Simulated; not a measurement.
# La2S3: what a guessed cell relaxes into, part 3 of 3

The task: take a trial cell of La2S3 to zero force and stress.

DFT PBE, scalar-relativistic, plane waves, PAW. The steps go on from the part before.

**4. Another rough relaxation**

The end of the coarse run is made exact in the group found at a tolerance of 0.06 Å and reduced to its primitive cell.

File input.yaml:

```yaml
crystal:
  lattice:
    - [7.0898490961, 0.0, 0.0]
    - [-3.544924548, 6.1399894262, 0.0]
    - [0.0, 0.0, 5.204835107]
  atoms:
    - { symbol: La, position: [0.3333333333, 0.6666666667, 0.0] }
    - { symbol: La, position: [0.6666666667, 0.3333333333, 0.0] }
    - { symbol: S, position: [0.3333333333, 0.6666666667, 0.5] }
    - { symbol: S, position: [0.6666666667, 0.3333333333, 0.5] }
    - { symbol: S, position: [0.0, 0.0, 0.5] }
basis:
  ecutwfc: 420
kpoints:
  mp_grid: { grid: [3, 3, 4] }
hamiltonian:
  xc: pbe
scf:
  occupations: { method: gaussian, width: 0.1 }
  lower_state_search: "off"
output:
  forces: true
  stress: true
  eigenvalues: true
relax:
  adjacent_minimum: "off"
  f_tol: 0.04
  max_steps: 70
  cell: { stress_tol: 0.4 }
```

Launch:

```bash
> dft run input.yaml --threads 1 --pin off --max-ram 2560MiB --backend cpu --events-out ev --progress --plain --runs-dir out
```

Standard output, shortened:

```text
Warning: RAYON_NUM_THREADS=1 ignored (pool sized by the plan → 1); use --threads N
[...]
Pseudopotentials: kind: paw
Pseudopotential: La, paw, valence charge 11, recommended cutoff 420 eV (normal), La.paw
Pseudopotential: S, paw, valence charge 6, recommended cutoff 420 eV (normal), S.paw
Functional definition: PBE
[...]
Crystal: 5 atoms, lattice volume = 226.575 Å³
[...]
  cell:  # Å, volume = 226.3071 Å³
    - [7.1124685995737025, -2.895968489193818e-11, 0.0]
    - [-3.5562342997617713, 6.159578490864436, 0.0]
    - [0.0, 0.0, 5.165670938167614]
  atoms:
    - { symbol: La, position: [0.3333333333333333, 0.6666666666666666, 0.0] }
    - { symbol: La, position: [0.6666666666666665, 0.33333333333333337, 0.0] }
    - { symbol: S, position: [0.3333333333333333, 0.6666666666666666, 0.5] }
    - { symbol: S, position: [0.6666666666666665, 0.33333333333333337, 0.5] }
    - { symbol: S, position: [-9.485165654833322e-36, -3.3458123970726435e-35, 0.5] }
```

It took 14 s on 1 thread of Arm Neoverse V2, shared host; peak memory 0.44 GiB.

Step by step:

| step | energy from step 1 (eV/cell) | largest force component (eV/Å) | pressure (GPa) | volume (Å³) |
| --- | --- | --- | --- | --- |
| 1 | 0.0000 | 0.0000 | -0.47 | 226.57 |
| 2 | 0.0075 | 0.0000 | 0.90 | 224.48 |
| 3 | -0.0115 | 0.0000 | 0.06 | 226.31 |
| 4 | -0.0115 | 0.0000 | 0.06 | 226.31 |

Step 1 is the start. Step 4 repeats the geometry before it on a plane-wave basis chosen anew for that cell, so its energy need not be comparable with the rows above. Step 2 was tried and not accepted.

|  | before | after | change |
| --- | --- | --- | --- |
| a (Å) | 7.090 | 7.112 | +0.3 % |
| b (Å) | 7.090 | 7.112 | +0.3 % |
| c (Å) | 5.205 | 5.166 | -0.8 % |
| volume (Å³/atom) | 45.31 | 45.26 | -0.1 % |
| shortest distance (Å) | 2.602 | 2.583 | -0.8 % |
| space group (0.01 Å) | P6/mmm | P6/mmm | same |

Forces and stress were held to the start's 24 operations: a distortion of lower symmetry was not tested.

**5. Final relaxation**

The end of the coarse run is made exact in the group found at a tolerance of 0.06 Å and reduced to its primitive cell.

File input.yaml:

```yaml
crystal:
  lattice:
    - [7.1124685996, 0.0, 0.0]
    - [-3.5562342998, 6.1595784908, 0.0]
    - [0.0, 0.0, 5.1656709382]
  atoms:
    - { symbol: La, position: [0.3333333333, 0.6666666667, 0.0] }
    - { symbol: La, position: [0.6666666667, 0.3333333333, 0.0] }
    - { symbol: S, position: [0.3333333333, 0.6666666667, 0.5] }
    - { symbol: S, position: [0.6666666667, 0.3333333333, 0.5] }
    - { symbol: S, position: [0.0, 0.0, 0.5] }
basis:
  ecutwfc: 420
kpoints:
  mp_grid: { grid: [6, 6, 8] }
hamiltonian:
  xc: pbe
scf:
  occupations: { method: gaussian, width: 0.1 }
output:
  forces: true
  stress: true
  eigenvalues: true
relax:
  adjacent_minimum: "off"
  f_tol: 0.01
  max_steps: 80
  cell: { stress_tol: 0.05 }
```

Launch:

```bash
> dft run input.yaml --threads 1 --pin off --max-ram 2560MiB --backend cpu --events-out ev --progress --plain --runs-dir out
```

Standard output:

```text
Warning: RAYON_NUM_THREADS=1 ignored (pool sized by the plan → 1); use --threads N
[... 9 set-up lines as earlier in the session ...]
Crystal: 5 atoms, lattice volume = 226.307 Å³
Basis set: ecut = 420 eV, 4439 PW (Γ), exchange–correlation on 96×96×72 points (8 copies of the dense FFT grid, shifted against one another)
Bands: 25, of which v1, the nominal top of the filled ones, is band 20 counted from 1 (19 counted from 0)
[... 1 set-up line as earlier in the session ...]
Space group: P6/mmm (ITA 191), of the structure as read, at distance tolerance 6.1e-5 Å
k-points: 35 of 288
[... 8 set-up lines as earlier in the session ...]
SCF iter   1: F=—  HF=-15206.805543 eV  |F-HF|=—  |Δ(HF+E_count)|=         —  Δρ=1.48e-2  dr2=2.32e0  ethr=1.77e-3  ⟨swp⟩=5.8  Hψ=4244  notcnv=0
preconditioner: auto → Kerker (q_TF=auto, 2.044 Å⁻¹)  [metal: Δε(μ)=0.010 eV  Ē_g=4.572 eV  σ=0.100 eV  W_gap=0.06  n_scr=32 (ndim 8)  ℏωp=12.1 eV  f_vac=0.002  D(μ)=9.72/eV (n_scr^D=82)]
SCF iter   2: F=—  HF=-15206.716394 eV  |F-HF|=—  |Δ(HF+E_count)|=   8.91e-2  Δρ=5.35e-3  dr2=2.41e-1  ethr=1.77e-3  ⟨swp⟩=1.8  Hψ=1209  notcnv=0
SCF iter   3: F=—  HF=-15206.709328 eV  |F-HF|=—  |Δ(HF+E_count)|=   7.07e-3  Δρ=1.96e-3  dr2=2.85e-2  ethr=6.04e-4  ⟨swp⟩=2.9  Hψ=1045  notcnv=0  defer=2
SCF iter   4: F=—  HF=-15206.712455 eV  |F-HF|=—  |Δ(HF+E_count)|=   3.13e-3  Δρ=7.46e-4  dr2=2.88e-3  ethr=7.11e-5  ⟨swp⟩=2.6  Hψ=1193  notcnv=0
SCF iter   5: F=—  HF=-15206.712902 eV  |F-HF|=—  |Δ(HF+E_count)|=   4.47e-4  Δρ=3.67e-4  dr2=1.05e-3  ethr=7.19e-6  ⟨swp⟩=2.0  Hψ=1176  notcnv=0
SCF iter   6: F=—  HF=-15206.713014 eV  |F-HF|=—  |Δ(HF+E_count)|=   1.12e-4  Δρ=1.67e-4  dr2=2.46e-4  ethr=2.63e-6  ⟨swp⟩=1.9  Hψ=946  notcnv=0
SCF iter   7: F=—  HF=-15206.713035 eV  |F-HF|=—  |Δ(HF+E_count)|=   2.03e-5  Δρ=4.75e-5  dr2=6.18e-6  ethr=6.15e-7  ⟨swp⟩=2.6  Hψ=1416  notcnv=0
SCF iter   8: F=—  HF=-15206.713209 eV  |F-HF|=—  |Δ(HF+E_count)|=   1.74e-4  Δρ=1.67e-5  dr2=1.69e-6  ethr=1.54e-8  ⟨swp⟩=2.2  Hψ=1423  notcnv=0
SCF iter   9: F=—  HF=-15206.713209 eV  |F-HF|=—  |Δ(HF+E_count)|=   4.60e-7  Δρ=9.42e-6  dr2=7.22e-7  ethr=4.23e-9  ⟨swp⟩=2.1  Hψ=1194  notcnv=0
SCF iter  10: F=-15206.713209 eV  HF=-15206.713209 eV  |F-HF|=1.73e-9  |Δ(HF+E_count)|=   3.16e-9  Δρ=1.08e-6  dr2=5.98e-9  ethr=2.50e-10  ⟨swp⟩=10.1  Hψ=4898  notcnv=0
SCF 1 converged in 10 iterations: F = -15206.713209 eV  dr2 = 5.98e-9
relax step   1: F+E_penalty+E_count = -15206.71320912 eV  Δ(F+E_penalty+E_count) = +0.000e0 eV  max|allowed force component| = 4.973e-18 eV/Å  Δτ_max = 0.0000 Å  P = +0.029 GPa  Ω = 226.307 Å³  (10 SCF iters, dr2 threshold 1.00e-7 eV, accepted)
Crystal: 5 atoms, lattice volume = 226.764 Å³
[... 2 set-up lines as earlier in the session ...]
iter 1 solved again at ethr=1.20e-5 eV; its pass at ethr=3.10e-3 eV (dr2=4.78e-3 eV) is discarded
SCF iter   1: F=—  HF=-15206.713579 eV  |F-HF|=—  |Δ(HF+E_count)|=         —  Δρ=6.80e-4  dr2=4.72e-3  ethr=1.20e-5  ⟨swp⟩=1.0  Hψ=4965  notcnv=0
preconditioner: auto → Kerker (q_TF=auto, 2.043 Å⁻¹)  [metal: Δε(μ)=0.064 eV  Ē_g=4.692 eV  σ=0.100 eV  W_gap=0.33  n_scr=32 (ndim 8)  ℏωp=12.1 eV  f_vac=0.001  D(μ)=3.78/eV (n_scr^D=20)]
SCF iter   2: F=—  HF=-15206.713341 eV  |F-HF|=—  |Δ(HF+E_count)|=   2.38e-4  Δρ=2.00e-4  dr2=3.97e-4  ethr=1.18e-5  ⟨swp⟩=1.0  Hψ=875  notcnv=0
SCF iter   3: F=—  HF=-15206.713321 eV  |F-HF|=—  |Δ(HF+E_count)|=   1.95e-5  Δρ=5.27e-5  dr2=1.14e-5  ethr=9.93e-7  ⟨swp⟩=1.6  Hψ=915  notcnv=0
SCF iter   4: F=—  HF=-15206.713500 eV  |F-HF|=—  |Δ(HF+E_count)|=   1.79e-4  Δρ=2.44e-5  dr2=5.24e-6  ethr=2.86e-8  ⟨swp⟩=2.1  Hψ=1155  notcnv=0
SCF iter   5: F=—  HF=-15206.713500 eV  |F-HF|=—  |Δ(HF+E_count)|=   1.43e-8  Δρ=1.33e-5  dr2=1.36e-6  ethr=1.31e-8  ⟨swp⟩=2.0  Hψ=1096  notcnv=0
SCF iter   6: F=—  HF=-15206.713500 eV  |F-HF|=—  |Δ(HF+E_count)|=   2.66e-8  Δρ=4.59e-6  dr2=1.30e-7  ethr=3.40e-9  ⟨swp⟩=2.7  Hψ=1464  notcnv=0
SCF iter   7: F=—  HF=-15206.713500 eV  |F-HF|=—  |Δ(HF+E_count)|=   6.77e-8  Δρ=2.45e-6  dr2=3.74e-8  ethr=7.12e-11  ⟨swp⟩=7.4  Hψ=4323  notcnv=0
SCF iter   8: F=-15206.713500 eV  HF=-15206.713500 eV  |F-HF|=1.55e-9  |Δ(HF+E_count)|=   1.01e-8  Δρ=9.05e-7  dr2=4.23e-9  ethr=7.12e-11  ⟨swp⟩=4.5  Hψ=2936  notcnv=0
SCF 2 converged in 8 iterations: F = -15206.713500 eV  dr2 = 4.23e-9
relax step   2: F+E_penalty+E_count = -15206.71350019 eV  Δ(F+E_penalty+E_count) = -2.911e-4 eV  max|allowed force component| = 1.168e-17 eV/Å  Δτ_max = 0.0000 Å  P = +0.103 GPa  Ω = 226.764 Å³  energy of the carried Pulay correction = -5.294e-6 eV  (8 SCF iters, dr2 threshold 2.85e-8 eV, accepted)
Crystal: 5 atoms, lattice volume = 227.437 Å³
iter 1 solved again at ethr=6.54e-6 eV; its pass at ethr=3.10e-3 eV (dr2=2.62e-3 eV) is discarded
SCF iter   1: F=—  HF=-15206.713738 eV  |F-HF|=—  |Δ(HF+E_count)|=         —  Δρ=4.87e-4  dr2=2.57e-3  ethr=6.54e-6  ⟨swp⟩=1.0  Hψ=4977  notcnv=0
preconditioner: auto → Kerker (q_TF=auto, 2.042 Å⁻¹)  [metal: Δε(μ)=0.062 eV  Ē_g=4.688 eV  σ=0.100 eV  W_gap=0.32  n_scr=32 (ndim 8)  ℏωp=12.1 eV  f_vac=0.001  D(μ)=3.86/eV (n_scr^D=20)]
SCF iter   2: F=—  HF=-15206.713596 eV  |F-HF|=—  |Δ(HF+E_count)|=   1.42e-4  Δρ=1.49e-4  dr2=2.19e-4  ethr=6.43e-6  ⟨swp⟩=1.0  Hψ=875  notcnv=0
SCF iter   3: F=—  HF=-15206.713586 eV  |F-HF|=—  |Δ(HF+E_count)|=   1.02e-5  Δρ=5.23e-5  dr2=1.23e-5  ethr=5.47e-7  ⟨swp⟩=1.5  Hψ=914  notcnv=0
SCF iter   4: F=—  HF=-15206.713763 eV  |F-HF|=—  |Δ(HF+E_count)|=   1.78e-4  Δρ=2.68e-5  dr2=5.57e-6  ethr=3.07e-8  ⟨swp⟩=3.0  Hψ=1542  notcnv=0
SCF iter   5: F=—  HF=-15206.713763 eV  |F-HF|=—  |Δ(HF+E_count)|=   1.23e-7  Δρ=1.19e-5  dr2=7.48e-7  ethr=1.39e-8  ⟨swp⟩=2.0  Hψ=1185  notcnv=0
SCF iter   6: F=—  HF=-15206.713763 eV  |F-HF|=—  |Δ(HF+E_count)|=   6.40e-9  Δρ=3.56e-6  dr2=1.07e-7  ethr=1.87e-9  ⟨swp⟩=2.3  Hψ=1522  notcnv=0
SCF iter   7: F=-15206.713763 eV  HF=-15206.713763 eV  |F-HF|=1.12e-8  |Δ(HF+E_count)|=   4.50e-8  Δρ=2.49e-6  dr2=4.42e-8  ethr=2.06e-10  ⟨swp⟩=7.6  Hψ=4333  notcnv=0
SCF 3 converged in 7 iterations: F = -15206.713763 eV  dr2 = 4.42e-8
relax step   3: F+E_penalty+E_count = -15206.71376344 eV  Δ(F+E_penalty+E_count) = -2.633e-4 eV  max|allowed force component| = 7.864e-18 eV/Å  Δτ_max = 0.0000 Å  P = +0.072 GPa  Ω = 227.437 Å³  energy of the carried Pulay correction = -1.351e-5 eV  (7 SCF iters, dr2 threshold 8.23e-8 eV, accepted)
Crystal: 5 atoms, lattice volume = 228.829 Å³
Basis set: ecut = 420 eV, 4463 PW (Γ), exchange–correlation on 96×96×72 points (8 copies of the dense FFT grid, shifted against one another)
iter 1 solved again at ethr=2.67e-5 eV; its pass at ethr=3.10e-3 eV (dr2=1.07e-2 eV) is discarded
SCF iter   1: F=—  HF=-15206.714444 eV  |F-HF|=—  |Δ(HF+E_count)|=         —  Δρ=9.79e-4  dr2=1.05e-2  ethr=2.67e-5  ⟨swp⟩=1.1  Hψ=4993  notcnv=0
preconditioner: auto → Kerker (q_TF=auto, 2.040 Å⁻¹)  [metal: Δε(μ)=0.066 eV  Ē_g=4.690 eV  σ=0.100 eV  W_gap=0.33  n_scr=32 (ndim 8)  ℏωp=12.0 eV  f_vac=0.002  D(μ)=3.65/eV (n_scr^D=20)]
SCF iter   2: F=—  HF=-15206.713857 eV  |F-HF|=—  |Δ(HF+E_count)|=   5.86e-4  Δρ=2.98e-4  dr2=8.79e-4  ethr=2.62e-5  ⟨swp⟩=1.0  Hψ=875  notcnv=0
SCF iter   3: F=—  HF=-15206.713817 eV  |F-HF|=—  |Δ(HF+E_count)|=   4.08e-5  Δρ=1.06e-4  dr2=5.09e-5  ethr=2.20e-6  ⟨swp⟩=1.5  Hψ=914  notcnv=0
SCF iter   4: F=—  HF=-15206.713908 eV  |F-HF|=—  |Δ(HF+E_count)|=   9.11e-5  Δρ=5.35e-5  dr2=2.16e-5  ethr=1.27e-7  ⟨swp⟩=2.9  Hψ=1527  notcnv=0
SCF iter   5: F=—  HF=-15206.714003 eV  |F-HF|=—  |Δ(HF+E_count)|=   9.54e-5  Δρ=2.44e-5  dr2=3.12e-6  ethr=5.41e-8  ⟨swp⟩=2.0  Hψ=1190  notcnv=0
SCF iter   6: F=—  HF=-15206.714003 eV  |F-HF|=—  |Δ(HF+E_count)|=   4.28e-8  Δρ=7.64e-6  dr2=5.04e-7  ethr=7.80e-9  ⟨swp⟩=2.3  Hψ=1525  notcnv=0
SCF iter   7: F=—  HF=-15206.714003 eV  |F-HF|=—  |Δ(HF+E_count)|=   1.91e-7  Δρ=5.44e-6  dr2=2.49e-7  ethr=1.26e-9  ⟨swp⟩=2.9  Hψ=1467  notcnv=0
SCF iter   8: F=-15206.714003 eV  HF=-15206.714003 eV  |F-HF|=2.03e-9  |Δ(HF+E_count)|=   3.82e-8  Δρ=1.06e-6  dr2=8.37e-9  ethr=9.69e-11  ⟨swp⟩=6.7  Hψ=4608  notcnv=0
SCF 4 converged in 8 iterations: F = -15206.714003 eV  dr2 = 8.37e-9
relax step   4: F+E_penalty+E_count = -15206.71400350 eV  Δ(F+E_penalty+E_count) = -2.401e-4 eV  max|allowed force component| = 1.133e-17 eV/Å  Δτ_max = 0.0000 Å  P = +0.005 GPa  Ω = 228.829 Å³  energy of the carried Pulay correction = -3.042e-5 eV  (8 SCF iters, dr2 threshold 3.88e-8 eV, accepted)
Initial wavefunctions: pseudopotential atomic-orbital guess (no wavefunctions were taken with the density)
iter 1 solved again at ethr=2.33e-7 eV; its pass at ethr=3.10e-3 eV (dr2=9.32e-5 eV) is discarded
SCF iter   1: F=—  HF=-15206.713850 eV  |F-HF|=—  |Δ(HF+E_count)|=         —  Δρ=3.54e-6  dr2=2.10e-8  ethr=2.33e-7  ⟨swp⟩=7.0  Hψ=7706  notcnv=0
eigensolver tolerance schedule: the retry pair's looser diagonalisation over-reported the residual by 4432.75 of it (diagonalisation noise at 0.50 of the residual, at the tolerance the schedule requests for it); recorded, not acted on — ethr = c·dr2/N_el stays at c = 1.0e-1
preconditioner: auto → Kerker (q_TF=auto, 2.040 Å⁻¹)  [metal: Δε(μ)=0.002 eV  Ē_g=4.677 eV  σ=0.100 eV  W_gap=0.01  n_scr=32 (ndim 8)  ℏωp=12.0 eV  f_vac=0.002  D(μ)=4.10/eV (n_scr^D=26)]
SCF iter   2: F=—  HF=-15206.714032 eV  |F-HF|=—  |Δ(HF+E_count)|=   1.82e-4  Δρ=2.45e-6  dr2=2.61e-8  ethr=5.25e-11  ⟨swp⟩=4.0  Hψ=2151  notcnv=0
SCF iter   3: F=—  HF=-15206.714032 eV  |F-HF|=—  |Δ(HF+E_count)|=   2.44e-8  Δρ=1.43e-6  dr2=9.13e-9  ethr=5.25e-11  ⟨swp⟩=1.0  Hψ=875  notcnv=0
SCF iter   4: F=—  HF=-15206.714032 eV  |F-HF|=—  |Δ(HF+E_count)|=   1.61e-8  Δρ=4.94e-7  dr2=1.41e-9  ethr=2.28e-11  ⟨swp⟩=2.0  Hψ=939  notcnv=0
SCF iter   5: F=—  HF=-15206.714032 eV  |F-HF|=—  |Δ(HF+E_count)|=  4.78e-10  Δρ=2.57e-7  dr2=5.05e-10  ethr=3.53e-12  ⟨swp⟩=2.6  Hψ=1210  notcnv=0
SCF iter   6: F=-15206.714032 eV  HF=-15206.714032 eV  |F-HF|=1.64e-11  |Δ(HF+E_count)|=  9.09e-12  Δρ=1.04e-7  dr2=4.46e-11  ethr=1.00e-12  ⟨swp⟩=6.4  Hψ=4200  notcnv=0
SCF 5 converged in 6 iterations: F = -15206.714032 eV  dr2 = 4.46e-11
relax step   5: F+E_penalty+E_count = -15206.71403159 eV  Δ(F+E_penalty+E_count) = -2.809e-5 eV  max|allowed force component| = 1.168e-17 eV/Å  Δτ_max = 0.0000 Å  P = +0.005 GPa  Ω = 228.829 Å³  stress off target by 6.48e-3 GPa  SCF on the basis re-selected at this cell (its energy is not comparable with the rows above)  (6 SCF iters)
basis re-selected at this cell: Δ(F+E_penalty+E_count) = -2.809e-5 eV, ΔP = -0.000 GPa vs the last step (what re-selecting the basis moved, of the pressure what is left beyond the Pulay correction that the steps carried, after the strain that the cell walked since its last selection, with what the two solves' SCF thresholds leave and, on support functions, any second-order correction that the steps lacked; it is no measure of the basis error at this ecutwfc). This SCF's stress stands 6.48e-3 GPa from its target on what of the cell is left free (relax.cell.stress_tol is 5.00e-2 GPa) and its largest allowed force component is 1.17e-17 eV/Å (relax.f_tol is 1.00e-2 eV/Å): within both
SCF converged after 6 iterations
Free energy (F): -15206.714032 eV
Harris-Foulkes:  -15206.714032 eV  (|F-HF|=1.64e-11)
Internal energy: -15206.693543 eV  (E = F + TS)
E sigma→0 (E₀):  -15206.703787 eV
Entropy (-TS):   -0.020489 eV (-4.098 meV/atom)
Fermi energy:    3.279410 eV
--- Per-component energies (eV) ---
  E_band       = -302.257042
  E_kinetic    = 695.688753
  E_local      = -1855.301554  (includes V_loc(G=0)·N_el)
  E_nonlocal   = 284.792336
  E_hartree    = 633.523735
  E_xc         = -562.164968
  E_vxc        = -546.552020  (∫ρ·V_xc dr)
  E_paw        = -12639.071131  (= ΣΔE_a)
  E_vpaw       = -147.932200  (= ΣTr[D̂ρ^β])
  E_aug_tail   = 0.000005  (compensation charges beyond the density's cutoff)
  E_ewald      = -1764.160718
  E_smearing   = -0.020489  (= −TS)
  E_closure    = 0.000000  (closes the sum)
  Σ components = -15206.714032   (vs F -15206.714032, Δ=0.00e0)
--- Forces (eV/Å), atoms counted from 1 ---
  atom   1  La    -0.00000000     0.00000000     0.00000000
  atom   2  La    -0.00000000    -0.00000000    -0.00000000
  atom   3  S     -0.00000000     0.00000000     0.00000000
  atom   4  S      0.00000000    -0.00000000    -0.00000000
  atom   5  S     -0.00000000     0.00000000     0.00000000
  max |Σ_I F_I| component: 5.78e-19 eV/Å
--- Stress (GPa, compression-positive) ---
        0.006481      -0.000000      -0.000000
       -0.000000       0.006481       0.000000
       -0.000000       0.000000       0.000649
  P = ⅓ Tr σ = 0.0045 GPa (0.045 kbar)
--- Band table (eV; the first three rows and the last of 35) ---
  k-point 0: bands = ["-30.0706", "-30.0409", "-14.0351", "-14.0351", "-13.8767", "-13.8348", "-13.8348", "-13.8318", "-8.5951", "-8.4135", "-6.8810", "1.2625", "1.2625", "1.7401", "1.7401", "2.2839", "2.3980", "2.5820", "3.1033", "3.1033", "3.1099", "4.2770", "4.2770", "4.2799", "4.2799"]
  k-point 1: bands = ["-30.0700", "-30.0403", "-14.0341", "-14.0341", "-13.9380", "-13.8906", "-13.8340", "-13.8340", "-8.4063", "-8.2272", "-6.8772", "1.1320", "1.1320", "1.6607", "1.6607", "1.8139", "1.9421", "2.4764", "3.1048", "3.1048", "3.2086", "4.2626", "4.2626", "4.4790", "4.4790"]
  k-point 2: bands = ["-30.0685", "-30.0388", "-14.0760", "-14.0317", "-14.0317", "-14.0234", "-13.8320", "-13.8320", "-7.9288", "-7.7536", "-6.8665", "0.7695", "0.8686", "0.8686", "0.9142", "1.4816", "1.4816", "2.2850", "3.1351", "3.1351", "3.3894", "4.2868", "4.2868", "4.5982", "4.6568"]
  k-point 34: bands = ["-30.0517", "-30.0517", "-14.2222", "-14.2222", "-14.0492", "-13.9297", "-13.9297", "-13.8072", "-7.0617", "-7.0617", "-6.8757", "-0.5437", "-0.5437", "0.4678", "0.8682", "0.8682", "1.5722", "2.4707", "3.1791", "3.1791", "3.5845", "3.5845", "3.8063", "4.6415", "4.6415"]
--- Relaxed structure (4 steps of the walk, 4 accepted, 1 SCFs on fresh bases) ---
  F+E_penalty+E_count = -15206.71403159 eV   max|allowed force component| = 1.168e-17 eV/Å   (the final SCF, on the basis selected at the relaxed cell)
  cell:  # Å, volume = 228.8294 Å³
    - [7.152526086492088, 0.0, 0.0]
    - [-3.576263043246044, 6.194269292133041, 0.0]
    - [0.0, 0.0, 5.1649050795075775]
  atoms:
    - { symbol: La, position: [0.33333333333333326, 0.6666666666666665, 0.0] }
    - { symbol: La, position: [0.6666666666666665, 0.33333333333333326, 0.0] }
    - { symbol: S, position: [0.33333333333333326, 0.6666666666666665, 0.5] }
    - { symbol: S, position: [0.6666666666666665, 0.33333333333333326, 0.5] }
    - { symbol: S, position: [3.1070136879451726e-35, -1.042241200569406e-36, 0.5] }
```

Wall time 56 s (1 thread of Arm Neoverse V2, shared host); peak memory 0.53 GiB.

Step by step:

| step | energy from step 1 (eV/cell) | largest force component (eV/Å) | pressure (GPa) | volume (Å³) |
| --- | --- | --- | --- | --- |
| 1 | 0.0000 | 0.0000 | 0.03 | 226.31 |
| 2 | -0.0003 | 0.0000 | 0.10 | 226.76 |
| 3 | -0.0006 | 0.0000 | 0.07 | 227.44 |
| 4 | -0.0008 | 0.0000 | 0.00 | 228.83 |
| 5 | -0.0008 | 0.0000 | 0.00 | 228.83 |

Step 1 is the start. Step 5 repeats the geometry before it on a plane-wave basis chosen anew for that cell, so its energy need not be comparable with the rows above.

|  | before | after | change |
| --- | --- | --- | --- |
| a (Å) | 7.112 | 7.153 | +0.6 % |
| b (Å) | 7.112 | 7.153 | +0.6 % |
| c (Å) | 5.166 | 5.165 | 0.0 % |
| volume (Å³/atom) | 45.26 | 45.77 | +1.1 % |
| shortest distance (Å) | 2.583 | 2.582 | 0.0 % |
| space group (0.01 Å) | P6/mmm | P6/mmm | same |

The run keeps the 24 symmetry operations of the start, so it could not have lowered the symmetry.

**6. Changing settings: accuracy medium, ecutwfc left out**

File input.yaml:

```yaml
crystal:
  lattice:
    - [7.1525260865, 0.0, 0.0]
    - [-3.5762630432, 6.1942692921, 0.0]
    - [0.0, 0.0, 5.1649050795]
  atoms:
    - { symbol: La, position: [0.3333333333, 0.6666666667, 0.0] }
    - { symbol: La, position: [0.6666666667, 0.3333333333, 0.0] }
    - { symbol: S, position: [0.3333333333, 0.6666666667, 0.5] }
    - { symbol: S, position: [0.6666666667, 0.3333333333, 0.5] }
    - { symbol: S, position: [0.0, 0.0, 0.5] }
kpoints:
  mp_grid: { grid: [6, 6, 8] }
hamiltonian:
  xc: pbe
scf:
  occupations: { method: gaussian, width: 0.1 }
output:
  forces: true
  eigenvalues: true
  stress: true
accuracy: medium
```

Launch:

```bash
> dft run input.yaml --threads 1 --pin off --max-ram 2560MiB --backend cpu --events-out ev --progress --plain --runs-dir out
```

Standard output, shortened:

```text
Warning: RAYON_NUM_THREADS=1 ignored (pool sized by the plan → 1); use --threads N
[...]
[... 4 set-up lines as earlier in the session ...]
[...]
Crystal: 5 atoms, lattice volume = 228.829 Å³
[...]
  atom   2  La    -0.00000000     0.00000000     0.00000000
  atom   3  S     -0.00000000    -0.00000000     0.00000000
  atom   4  S      0.00000000     0.00000000     0.00000000
  atom   5  S     -0.00000000     0.00000000     0.00000000
[...]
--- Stress (GPa, compression-positive) ---
        0.006389       0.000000      -0.000000
        0.000000       0.006389       0.000000
       -0.000000       0.000000       0.000811
  P = ⅓ Tr σ = 0.0045 GPa (0.045 kbar)
--- Band table (eV; the first three rows and the last of 35) ---
[... band rows left out ...]
[...]
```

Run time: 11 s. Hardware: 1 thread of Arm Neoverse V2, shared host; peak memory 0.5 GiB.

```
    run     ending  energy change  pressure (GPa)  gap (eV)  force (eV/Å)  cycles  time
 step 5  converged              0             0.0      0.00          0.00       -  56 s
variant  converged   0.0 meV/atom             0.0      0.00          0.00      10  11 s
```

The changed input (accuracy level) leaves the energy the same to the digits printed.

**7. What came out**

This closing draws on all 3 parts. Changes of volume or cell count from the first structure of part 1.

| quantity | value |
| --- | --- |
| symmetry at the end (tolerance 0.05 Å) | space group P6/mmm (No. 191) |
| conventional cell | a = 7.153 Å, b = 7.153 Å, c = 5.165 Å, α = 90.00°, β = 90.00°, γ = 120.00° |
| volume | 45.77 Å³/atom |
| energy over the elements | -0.07 eV/atom |
| gap on the mesh | none (metal) |

The space group P6/mmm (No. 191) is kept, and the volume per atom grows by 42.9 % from the first guess. A negative formation energy is needed for stability but isn't enough; other structures and compounds were not set against it here. No finished test with a distortion of lower symmetry is shown, so the end may be a saddle point. Spin-orbit coupling is left out for La.
